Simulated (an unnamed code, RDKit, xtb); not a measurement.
# Which structure has the formula C3H8Ge+?

Task: start from the formula C3H8Ge+ (charge +1, odd number of electrons), draw up candidate structures, narrow them down in stages, and characterise the one that lies lowest at 298.15 K.

The funnel: GFN2-xTB relaxations, single points with a density functional, relaxations at B3LYP/6-31G*, harmonic vibrations, and a last energy at a higher level. All values are calculated.

5 further runs of the same task are left out: 2 that didn't finish, 3 set aside as unsound or not needed.

**1. Possible bonding patterns**

A program enumerates the bonding patterns with one Lewis structure each (two rings at most, one unusual centre or charged pair), with their diastereomers. O–O, O–halogen and N–halogen bonds and N–N–N chains are not drawn. That gives 18 candidates.

c183 [CH2+]C[CH][GeH3]; c240 [CH2][CH2][GeH2][CH2+]; c333 C[CH][GeH+][CH3]; c388 C[CH][CH+][GeH3]; c397 CC[CH][GeH2+]; c426 [CH2][CH2][GeH+][CH3]; c502 [CH2+][GeH2][CH]C; c504 [CH2][CH]([CH2+])[GeH3]; c569 [CH2]C[CH2][GeH2+]; c597 [CH2+][CH][CH2][GeH3]; c707 [CH2][GeH+][CH2]C; c719 [CH2+][C](C)[GeH3]; c724 [CH2][Ge+]([CH3])[CH3]; c751 C[C](C)[GeH2+]; c813 [CH2][CH](C)[GeH2+]; c830 [CH2+][CH][GeH2][CH3]; c842 C[CH][CH2][GeH2+]; c942 [CH2][GeH]([CH2+])[CH3].

Candidates are built by distance geometry, with a force field where one applies, in up to four conformers (letters a to d). 1 start with atoms placed at random is added, to find patterns that the rules miss.

**2. Cheap relaxation of all starts**

All 56 starts are relaxed the same way. One of them, c813b (enumerated, embedded by distance geometry and UFF), in full:

Input file start.xyz:

```xyz
12
c813b
C     -1.984180     0.765035     1.947809
C     -1.042910     0.341802     0.781825
C     -0.909999     1.779791    -0.122109
Ge    -1.530833    -1.202945    -0.314318
H     -3.067792     0.763119     1.812366
H     -1.890057    -0.658140     2.634470
H      0.097889     0.207964     1.075139
H     -1.869186     2.146286    -0.514150
H     -0.240697     1.414243    -1.004754
H     -0.542685     2.712486     0.312924
H     -1.778166    -1.352043    -0.655040
H     -1.959875    -1.376896    -0.759841
```

Launch:

```
$ xtb start.xyz --gfn 2 --opt --chrg 1 --uhf 1
```

Output, shortened:

```text
* xtb version 6.7.1
[...]
          :  # basis functions                  30          :
[...]
          :  # electrons                        23          :
[...]
          :  Hamiltonian                  GFN2-xTB          :
[...]
          :  net charge                          1          :
          :  unpaired electrons                  1          :
[...]
   *** convergence criteria satisfied after 25 iterations ***
[...]
   *** GEOMETRY OPTIMIZATION CONVERGED AFTER 46 ITERATIONS ***
[...]
   *** convergence criteria satisfied after 3 iterations ***
[...]
         ::                     SUMMARY                     ::
         :::::::::::::::::::::::::::::::::::::::::::::::::::::
         :: total energy             -11.919139906364 Eh    ::
         :: gradient norm              0.000386161270 Eh/a0 ::
         :: HOMO-LUMO gap              1.034819087160 eV    ::
         ::.................................................::
         :: SCC energy               -12.091160197795 Eh    ::
         :: -> isotropic ES            0.066221984585 Eh    ::
         :: -> anisotropic ES         -0.009814544939 Eh    ::
         :: -> anisotropic XC          0.013945641024 Eh    ::
         :: -> dispersion             -0.005368078605 Eh    ::
         :: repulsion energy           0.172020291431 Eh    ::
         :: add. restraining           0.000000000000 Eh    ::
         :: total charge               1.000000000000 e     ::
         :::::::::::::::::::::::::::::::::::::::::::::::::::::
[...]
        12        1.0000           -0.5183974             -14.1063 (HOMO)
        13                         -0.4803685             -13.0715 (LUMO)
[...]
          | TOTAL ENERGY              -11.919139906364 Eh   |
          | GRADIENT NORM               0.000386161270 Eh/α |
          | HOMO-LUMO GAP               1.034819087160 eV   |
           -------------------------------------------------
[...]
```

**3. Distinct minima at GFN2-xTB**

55 of the 56 relaxations converged; 26 ended on a minimum already found. 29 distinct structures remain, the lowest 22 here:

| label | start | SMILES after | spin | energy (kcal/mol) | note |
| --- | --- | --- | --- | --- | --- |
| c397b | drawn | [CH3][CH2][CH2][GeH] ‡ | doublet | 0.0 | bonds changed |
| c397c | drawn | [CH3][CH2][CH2][GeH] ‡ | doublet | 3.1 | bonds changed |
| c813b | drawn | [CH3][CH]1[CH2][Ge]1.[H][H] ‡ | doublet | 13.4 | fell apart |
| c842b | drawn | [CH3][CH]1[CH2][Ge]1.[H][H] ‡ | doublet | 13.5 | fell apart |
| c751a | drawn | [CH3][C]([CH3])[Ge].[H][H] ‡ | doublet | 15.3 | fell apart |
| c502b | drawn | C[CH][CH2][GeH2+] | doublet | 17.5 | bonds changed |
| c569b | drawn | [CH2]1[CH2][Ge][CH2]1.[H][H] ‡ | doublet | 18.9 | fell apart |
| c426b | drawn | [CH2][CH2].[CH3][GeH] ‡ | doublet | 22.6 | loosely bound |
| c333b | drawn | C[CH][GeH+][CH3] | doublet | 23.9 |  |
| c397d | drawn | [CH3][CH2][CH][Ge].[H][H] ‡ | doublet | 24.4 | fell apart |
| c333a | drawn | C[CH][GeH+][CH3] | doublet | 24.7 |  |
| c569c | drawn | [CH2]1[CH2][CH2]1.[Ge].[H][H] ‡ | doublet | 25.1 | fell apart |
| c397a | drawn | CC[CH][GeH2+] | doublet | 28.3 |  |
| c842d | drawn | C[CH][CH2][GeH2+] | doublet | 29.5 |  |
| c942a | drawn | [CH2][Ge+]([CH3])[CH3] | doublet | 31.7 | bonds changed |
| c597b | drawn | [CH2+][CH][CH2][GeH3] | doublet | 34.2 |  |
| c719c | drawn | [CH2+][C](C)[GeH3] | doublet | 37.2 |  |
| c388d | drawn | C[CH][CH+][GeH3] | doublet | 38.1 |  |
| c388a | drawn | C[CH][CH+][GeH3] | doublet | 38.6 |  |
| c707b | drawn | [CH2][GeH+][CH2]C | doublet | 39.2 |  |
| c183c | drawn | [GeH3][CH]1[CH2][CH2]1 ‡ | doublet | 41.0 | bonds changed |
| c830b | drawn | [CH2+][CH][GeH2][CH3] | doublet | 45.2 |  |

‡ marks the bonded skeleton alone, with all bonds drawn single: no Lewis structure was assigned that passes a check against the bond lengths.

GFN2-xTB has no spin polarisation, so it can't rank spin states and is rough for open shells.

**4. Second filter: single points**

A choice of the minima (the low ones first, few conformers of a pattern, up to a cap) and the lowest that fell apart get a single point at r2SCAN-D4/def2-SVP on the tight-binding geometry, and one at HF/STO-3G for comparison. The first, c397b:

Input file input.yaml:

```yaml
crystal:
  periodic: [false, false, false]
  atoms:
    - {symbol: C, position_ang: [0.799649, -2.114178, 1.517232]}
    - {symbol: C, position_ang: [0.146300, -0.835476, 1.022970]}
    - {symbol: C, position_ang: [-1.353712, -0.907155, 1.057992]}
    - {symbol: Ge, position_ang: [-1.718654, -1.045911, 3.124209]}
    - {symbol: H, position_ang: [0.515171, -2.290159, 2.570752]}
    - {symbol: H, position_ang: [0.475648, -2.976523, 0.937610]}
    - {symbol: H, position_ang: [1.883589, -2.048831, 1.469776]}
    - {symbol: H, position_ang: [0.516915, 0.032764, 1.586848]}
    - {symbol: H, position_ang: [0.444342, -0.650910, -0.020463]}
    - {symbol: H, position_ang: [-1.859642, -0.001814, 0.711953]}
    - {symbol: H, position_ang: [-0.658636, 0.018052, 3.759732]}
    - {symbol: H, position_ang: [-1.773141, -1.792147, 0.574395]}
basis:
  gaussian: {orbitals: def2-SVP}
hamiltonian: {xc: {name: r2SCAN}, dispersion: d4}
total_charge: 1
magnetization: {spin_polarized: true, initial_magnetization: 1}
scf: {lower_state_search: off}
```

Launch:

```
$ dft run input.yaml --threads 2 --pin off --max-ram 4350MiB --events-out events.jsonl --progress --plain --runs-dir runs
```

Output, shortened:

```text
Warning: RAYON_NUM_THREADS=2 ignored (pool sized by the plan → 2); use --threads N
Functional definition: r2SCAN
  name "r2SCAN"
[...]
1289 factors; their error is unknown
[...]
mean field -59738.76663192 eV, -2195.3591813325 hartree, gradient 3.1e-6 eV, S^2 0.756375; 0 other end points of the search recorded, 0 dependent functions left out
reference -59738.76664367 eV, -2195.3591817645 hartree; 29, 28 occupied and 85, 86 virtual orbitals, 1289 factors
Total energy: -59738.81852189 eV, -2195.3610882538 hartree
Checks for a lower state left out: stability, starts, cluster_reference, orbital_swaps, neighbouring_geometries, increment
```

Run time: 4.8 s. Hardware: 2 threads of Arm Neoverse V1, shared host.

Relative energies in kcal/mol, each column from its lowest structure that stays in one piece:

| label | SMILES | spin | GFN2-xTB | HF/STO-3G | r2SCAN-D4/def2-SVP |
| --- | --- | --- | --- | --- | --- |
| c333b | C[CH][GeH+][CH3] | doublet | 23.9 | 0.0 | 0.0 |
| c333a | C[CH][GeH+][CH3] | doublet | 24.7 | 0.0 | 0.2 |
| c502b | C[CH][CH2][GeH2+] | doublet | 17.5 | 25.8 | 4.4 |
| c426b | [CH2][CH2].[CH3][GeH] ‡ | doublet | 22.6 | 28.9 | 6.6 |
| c397b | [CH3][CH2][CH2][GeH] ‡ | doublet | 0.0 | 23.6 | 10.7 |
| c397c | [CH3][CH2][CH2][GeH] ‡ | doublet | 3.1 | 21.7 | 12.2 |
| c397a | CC[CH][GeH2+] | doublet | 28.3 | 14.5 | 13.6 |
| c813b | [CH3][CH]1[CH2][Ge]1.[H][H] ‡ | doublet | 13.4 | 69.6 | 25.6 |
| c842d | C[CH][CH2][GeH2+] | doublet | 29.5 | 120.6 | 42.2 |

‡ marks the bonded skeleton alone, with all bonds drawn single: no Lewis structure was assigned that passes a check against the bond lengths.

**5. A second chance for lost patterns**

Some ordinary bonding patterns rearranged or fell apart under GFN2-xTB. Their starts are relaxed at r2SCAN-D4/def2-SVP instead (label ending in r). The first, c813ar:

Input file input.yaml:

```yaml
basis:
  gaussian:
    orbitals: def2-SVP
crystal:
  periodic: [false, false, false]
  atoms:
    - symbol: C
      position_ang: [-1.973635, 0.634783, 1.866212]
    - symbol: C
      position_ang: [-1.059852, 0.439058, 0.727276]
    - symbol: C
      position_ang: [-1.006593, 1.716474, -0.124418]
    - symbol: Ge
      position_ang: [-1.661908, -1.187642, -0.241021]
    - symbol: H
      position_ang: [-3.059048, 0.777022, 1.506972]
    - symbol: H
      position_ang: [-1.987511, -0.225526, 2.573200]
    - symbol: H
      position_ang: [-0.076905, 0.209343, 1.126482]
    - symbol: H
      position_ang: [-1.985413, 1.948673, -0.595533]
    - symbol: H
      position_ang: [-0.268214, 1.519695, -0.992271]
    - symbol: H
      position_ang: [-0.643150, 2.575440, 0.470091]
    - symbol: H
      position_ang: [-1.901000, -1.292399, -0.626483]
    - symbol: H
      position_ang: [-1.955403, -1.302274, -0.661746]
total_charge: 1
relax:
  f_tol: 0.01
hamiltonian:
  xc: {name: r2SCAN}
  dispersion: d4
magnetization:
  spin_polarized: true
  initial_magnetization: 1
```

Launch:

```
$ dft run input.yaml --threads 2 --pin off --max-ram 4350MiB --events-out events.jsonl --progress --plain --runs-dir runs
```

Output, shortened:

```text
Warning: RAYON_NUM_THREADS=2 ignored (pool sized by the plan → 2); use --threads N
[...]
Functional definition: r2SCAN
  name "r2SCAN"
[...]
1289 factors; their error is unknown
[...]
mean field -59389.28239684 eV, -2182.5158725824 hartree, gradient 5.6e-5 eV, S^2 1.434768; 8 other end points of the search recorded, 0 dependent functions left out
[...]
reference -59389.28240914 eV, -2182.5158730344 hartree; 29, 28 occupied and 85, 86 virtual orbitals, 1289 factors
[...]
Atom 7 at    -2.010522     1.731342    -0.553402 Å, force     0.000100    -0.000978    -0.001086 eV/Å
Atom 8 at    -0.260032     1.503686    -0.952124 Å, force    -0.000197     0.000590    -0.000977 eV/Å
Atom 9 at    -0.742711     2.679355     0.258864 Å, force    -0.000946    -0.000476     0.000942 eV/Å
Atom 10 at    -2.186794    -0.802334    -1.298437 Å, force     0.002186     0.001886    -0.001806 eV/Å
Atom 11 at    -2.824571    -0.875454    -0.856550 Å, force    -0.002177    -0.001460     0.002291 eV/Å
Dipole moment:    -0.128036     0.244444    -0.068979 e Å
```

It took 4.4 min on 2 threads of Arm Neoverse V1, shared host.

Energies at r2SCAN-D4/def2-SVP after that relaxation, from the lowest structure of the screen (which was not relaxed at this level):

| label | SMILES | spin | energy (kcal/mol) |
| --- | --- | --- | --- |
| c813ar | [CH3][CH][CH2][Ge].[H][H] ‡ | doublet | 15.0 |
| c502ar | C[CH][CH2][GeH2+] | doublet | -0.3 |

‡ marks the bonded skeleton alone, with all bonds drawn single: no Lewis structure was assigned that passes a check against the bond lengths.

**6. Relaxing the best candidates**

6 candidates are relaxed at B3LYP/6-31G* (chosen among the lowest in one piece). The first, c502ar:

Input file input.yaml:

```yaml
crystal:
  periodic: [false, false, false]
  atoms:
    - {symbol: C, position_ang: [-0.053721, -0.822107, -1.207357]}
    - {symbol: C, position_ang: [-0.327194, -1.092777, 0.168185]}
    - {symbol: C, position_ang: [-1.628911, -1.549689, 0.694023]}
    - {symbol: Ge, position_ang: [0.770123, -2.673504, -1.197726]}
    - {symbol: H, position_ang: [-0.896681, -0.820305, -1.911885]}
    - {symbol: H, position_ang: [0.763968, -0.127833, -1.443849]}
    - {symbol: H, position_ang: [-0.218303, -3.830342, -1.160204]}
    - {symbol: H, position_ang: [2.145531, -2.773165, -0.554296]}
    - {symbol: H, position_ang: [0.452629, -0.837982, 0.901813]}
    - {symbol: H, position_ang: [-1.524675, -2.290069, 1.502512]}
    - {symbol: H, position_ang: [-2.315969, -1.911936, -0.083621]}
    - {symbol: H, position_ang: [-2.101837, -0.665751, 1.172313]}
basis:
  gaussian:
    orbitals: 6-31G_st_-spherical.json
total_charge: 1
magnetization:
  spin_polarized: true
  initial_magnetization: 1
hamiltonian:
  xc: {name: B3LYP}
relax:
  f_tol: 0.003
```

The basis set 6-31G* is read from a file made from the Basis Set Exchange's data (not shown).

Launch:

```
$ dft run input.yaml --threads 2 --pin off --max-ram 4350MiB --events-out events.jsonl --progress --plain --runs-dir runs
```

Output, shortened:

```text
Warning: RAYON_NUM_THREADS=2 ignored (pool sized by the plan → 2); use --threads N
[...]
Functional definition: B3LYP
  name "B3LYP"
[...]
1107 factors; integrals over basis functions are off by at most 4.1e-4 eV
[...]
mean field -59744.44351636 eV, -2195.5678029878 hartree, gradient 4.8e-5 eV, S^2 0.756297; 0 other end points of the search recorded, 0 dependent functions left out
[...]
Atom 7 at     2.137447    -2.797379    -0.508407 Å, force     0.000297    -0.000174    -0.000209 eV/Å
Atom 8 at     0.432282    -0.810383     0.892212 Å, force     0.000012    -0.000068    -0.000265 eV/Å
Atom 9 at    -1.509517    -2.313423     1.460294 Å, force    -0.000130     0.000124     0.000141 eV/Å
Atom 10 at    -2.333238    -1.869743    -0.077119 Å, force    -0.000009    -0.000194    -0.000050 eV/Å
Atom 11 at    -2.104112    -0.684584     1.227707 Å, force    -0.000206     0.000174     0.000366 eV/Å
Dipole moment:    -0.171252     0.302768     0.209025 e Å
```

It took 47 s on 2 threads of Arm Neoverse V1, shared host.

Energy change by step (eV): 0.0000, -0.0210, -0.0342, -0.0348, -0.0438, -0.0439, -0.0450, -0.0451, -0.0451, -0.0451, -0.0451.

After the run. Bond lengths: C1–C2 1.410 Å, C2–C3 1.482 Å, C1–Ge4 2.112 Å, C1–H5 1.090 Å, C1–H6 1.090 Å, Ge4–H7 1.542 Å, Ge4–H8 1.542 Å, C2–H9 1.091 Å, C3–H10 1.096 Å, C3–H11 1.093 Å, C3–H12 1.104 Å. Some angles: C1–C2–C3 125.3°, C2–C1–Ge4 88.8°, C1–C2–H9 117.6°, C3–C2–H9 117.0°, C2–C1–H5 118.5°, C2–C1–H6 118.4°, Ge4–C1–H5 105.6°, Ge4–C1–H6 103.1°, C2–C3–H10 112.2°, C2–C3–H11 113.5°. A long bond or contact: C2–Ge4 2.514 Å.

**7. Ranking at B3LYP/6-31G***

| label | spin | r2SCAN-D4/def2-SVP (kcal/mol) | B3LYP/6-31G*, relaxed (kcal/mol) | time | note |
| --- | --- | --- | --- | --- | --- |
| c426b | doublet | 6.6 | 0.0 | 79 s | rearranged to [CH3][GeH]1[CH2][CH2]1 ‡ |
| c333b | doublet | 0.0 | 1.7 | 51 s |  |
| c333a | doublet | 0.2 | 2.1 | 64 s |  |
| c502ar | doublet | -0.3 | 3.8 | 47 s |  |
| c502b | doublet | 4.4 | 3.8 | 55 s | same minimum as c502ar |
| c397b | doublet | 10.7 | 6.2 | 50 s |  |

‡ marks the bonded skeleton alone, with all bonds drawn single: no Lewis structure was assigned that passes a check against the bond lengths.

c426b: Bond lengths: C1–C2 1.424 Å, C2–Ge4 2.083 Å, C3–Ge4 1.948 Å, C1–H5 1.088 Å, C1–H6 1.087 Å, C2–H7 1.089 Å, C2–H8 1.089 Å, Ge4–H9 1.535 Å, C3–H10 1.092 Å, C3–H11 1.094 Å, C3–H12 1.095 Å. Some angles: C1–C2–Ge4 79.0°, C2–Ge4–C3 120.7°, C1–C2–H7 119.1°, C1–C2–H8 119.1°, Ge4–C2–H7 107.2°, Ge4–C2–H8 107.7°, C2–C1–H5 121.0°, C2–C1–H6 121.0°, C2–Ge4–H9 113.1°, C3–Ge4–H9 124.9°. A long bond or contact: C1–Ge4 2.287 Å.

c333b: Bond lengths: C1–C2 1.476 Å, C2–Ge4 1.890 Å, C3–Ge4 1.935 Å, C1–H5 1.103 Å, C1–H6 1.103 Å, C1–H7 1.092 Å, C2–H8 1.091 Å, Ge4–H9 1.538 Å, C3–H10 1.096 Å, C3–H11 1.096 Å, C3–H12 1.091 Å. Some angles: C1–C2–Ge4 125.7°, C2–Ge4–C3 122.9°, C1–C2–H8 117.3°, Ge4–C2–H8 117.0°, C2–C1–H5 109.5°, C2–C1–H6 109.5°, C2–C1–H7 114.6°, C2–Ge4–H9 115.5°, C3–Ge4–H9 121.6°, Ge4–C3–H10 108.5°.

c333a: Bond lengths: C1–C2 1.476 Å, C2–Ge4 1.891 Å, C3–Ge4 1.936 Å, C1–H5 1.092 Å, C1–H6 1.103 Å, C1–H7 1.103 Å, C2–H8 1.091 Å, Ge4–H9 1.537 Å, C3–H10 1.096 Å, C3–H11 1.091 Å, C3–H12 1.096 Å. Some angles: C1–C2–Ge4 126.9°, C2–Ge4–C3 123.5°, C1–C2–H8 117.2°, Ge4–C2–H8 115.8°, C2–C1–H5 114.8°, C2–C1–H6 109.5°, C2–C1–H7 109.5°, C2–Ge4–H9 115.3°, C3–Ge4–H9 121.2°, Ge4–C3–H10 108.4°.

c502ar: Bond lengths: C1–C2 1.410 Å, C2–C3 1.482 Å, C1–Ge4 2.112 Å, C1–H5 1.090 Å, C1–H6 1.090 Å, Ge4–H7 1.542 Å, Ge4–H8 1.542 Å, C2–H9 1.091 Å, C3–H10 1.096 Å, C3–H11 1.093 Å, C3–H12 1.104 Å. Some angles: C1–C2–C3 125.3°, C2–C1–Ge4 88.8°, C1–C2–H9 117.6°, C3–C2–H9 117.0°, C2–C1–H5 118.5°, C2–C1–H6 118.4°, Ge4–C1–H5 105.6°, Ge4–C1–H6 103.1°, C2–C3–H10 112.2°, C2–C3–H11 113.5°. A long bond or contact: C2–Ge4 2.514 Å.

**8. Harmonic analysis of the finalists**

The lowest few in one piece go on as finalists (c397b drops out). Harmonic vibrations at B3LYP/6-31G* test each finalist and give the zero-point energy and the thermal terms. The first, c426b:

Input file input.yaml:

```yaml
basis:
  gaussian: {orbitals: 6-31G_st_-spherical.json}
crystal:
  periodic: [false, false, false]
  atoms:
    - {symbol: C, position_ang: [-1.610924, -1.342899, -0.286108]}
    - {symbol: C, position_ang: [-0.996748, -2.616155, -0.115056]}
    - {symbol: C, position_ang: [0.225539, -0.852581, 2.654610]}
    - {symbol: Ge, position_ang: [-1.151372, -1.978784, 1.861687]}
    - {symbol: H, position_ang: [-1.015019, -0.458396, -0.499075]}
    - {symbol: H, position_ang: [-2.691482, -1.247651, -0.362385]}
    - {symbol: H, position_ang: [-1.603932, -3.515465, -0.211710]}
    - {symbol: H, position_ang: [0.061963, -2.729268, -0.344869]}
    - {symbol: H, position_ang: [-2.539787, -2.226907, 2.467520]}
    - {symbol: H, position_ang: [1.073867, -0.755663, 1.974214]}
    - {symbol: H, position_ang: [0.551046, -1.318663, 3.589356]}
    - {symbol: H, position_ang: [-0.207078, 0.128820, 2.873138]}
total_charge: 1
magnetization: {spin_polarized: true, initial_magnetization: 1}
hamiltonian: {xc: {name: B3LYP}}
scf: {lower_state_search: "off"}
phonons: {}
```

The basis set 6-31G* is read from a file made from the Basis Set Exchange's data (not shown).

Launch:

```
$ dft run input.yaml --threads 2 --pin off --max-ram 4350MiB --events-out events.jsonl --progress --plain --runs-dir runs
```

Output, shortened:

```text
Warning: RAYON_NUM_THREADS=2 ignored (pool sized by the plan → 2); use --threads N
Functional definition: B3LYP
  name "B3LYP"
[...]
1102 factors; integrals over basis functions are off by at most 4.1e-4 eV
[...]
mean field -59744.65421340 eV, -2195.5755459614 hartree, gradient 5.2e-6 eV, S^2 0.755125; 0 other end points of the search recorded, 0 dependent functions left out
[...]
Atom 11 at    -0.207078     0.128820     2.873138 Å, force     0.000077     0.000535    -0.000117 eV/Å
Dipole moment:     0.010710     0.050037    -0.255375 e Å
Vibrations: 69.07 99.95 153.01 193.67 347.30 417.18 560.37 586.95 684.40 803.04 823.03 879.49 937.07 951.66 1004.74 1205.37 1235.60 1310.61 1463.23 1470.55 1473.10 1538.99 2175.90 3069.76 3140.67 3157.74 3167.33 3183.04 3232.41 3271.20 cm⁻¹, zero-point energy 2.641262 eV
Checks for a lower state left out: stability, starts, cluster_reference, orbital_swaps, neighbouring_geometries, increment
```

It took 3.4 min on 2 threads of Arm Neoverse V1, shared host.

**9. Zero-point energy and free-energy terms**

At 298.15 K and 1 atm, ideal gas, rigid rotor and harmonic oscillator:

| label | SMILES | spin | point group | lowest mode (cm⁻¹) | zero-point (kcal/mol) | G − E (kcal/mol) |
| --- | --- | --- | --- | --- | --- | --- |
| c426b | [CH3][GeH]1[CH2][CH2]1 ‡ | doublet | C1 | 69 | 60.9 | 40.5 |
| c333b | C[CH][GeH+][CH3] | doublet | Cs | 66 | 60.5 | 40.3 |
| c333a | C[CH][GeH+][CH3] | doublet | Cs | 64 | 60.6 | 40.3 |
| c502ar | C[CH][CH2][GeH2+] | doublet | C1 | 129 | 60.1 | 40.2 |

Chiral structures get −RT ln 2 for their mirror image.

‡ marks the bonded skeleton alone, with all bonds drawn single: no Lewis structure was assigned that passes a check against the bond lengths.

**10. Last filter: a higher level**

Each finalist gets a single point at CCSD(T)/def2-SVP + MP2/def2-TZVPP - MP2/def2-SVP.

c426b, CCSD(T)/def2-SVP:

input.yaml: that of step 8 with these lines changed.

```diff
@@ -1,3 +1 @@
-basis:
-  gaussian: {orbitals: 6-31G_st_-spherical.json}
 crystal:
@@ -17,6 +15,13 @@
     - {symbol: H, position_ang: [-0.207078, 0.128820, 2.873138]}
+basis:
+  gaussian:
+    orbitals: def2-SVP
+correlation:
+  method: ccsd_t
+  frozen_orbitals: {C: 1, H: 0, Ge: 9}
+scf:
+  omitted_lower_state_checks: [cluster_reference]
+magnetization:
+  spin_polarized: true
+  initial_magnetization: 1
 total_charge: 1
-magnetization: {spin_polarized: true, initial_magnetization: 1}
-hamiltonian: {xc: {name: B3LYP}}
-scf: {lower_state_search: "off"}
-phonons: {}
```

Launch:

```
$ dft run input.yaml --threads 2 --pin off --max-ram 4350MiB --events-out events.jsonl --progress --plain --runs-dir runs
```

Output, shortened:

```text
Warning: RAYON_NUM_THREADS=2 ignored (pool sized by the plan → 2); use --threads N
Functional definition: HF
  name "HF"
[...]
1170 factors; integrals over basis functions are off by at most 1.7e-3 eV
[...]
mean field -59674.06501845 eV, -2192.9814408939 hartree, gradient 2.6e-6 eV, S^2 0.791674; 0 other end points of the search recorded, 0 dependent functions left out
12 core orbitals not correlated: weight in the atoms' cores, before any rotation towards them, 1.000 or more for the frozen orbitals, at most 0.000 for the correlated occupied ones
reference -59674.06501845 eV, -2192.9814408939 hartree; 17, 16 occupied and 85, 86 virtual orbitals, 1170 factors
second order -17.01625555 eV of doubles, -0.00000000 eV of singles
cycle   1  -17.61399087 eV  change   -6.0e-1 eV  update   9.7e-2
[...]
cycle  11  -18.26619040 eV  change   -2.1e-5 eV  update   1.8e-5
perturbative correction -0.59445019 eV, -0.0218456416 hartree
Total energy: -59692.92565904 eV, -2193.6745566514 hartree
Checks for a lower state left out: cluster_reference
```

Wall time 61 s (2 threads of Arm Neoverse V1, shared host); peak memory 1.3 GiB.

[end of part 1 of 2]
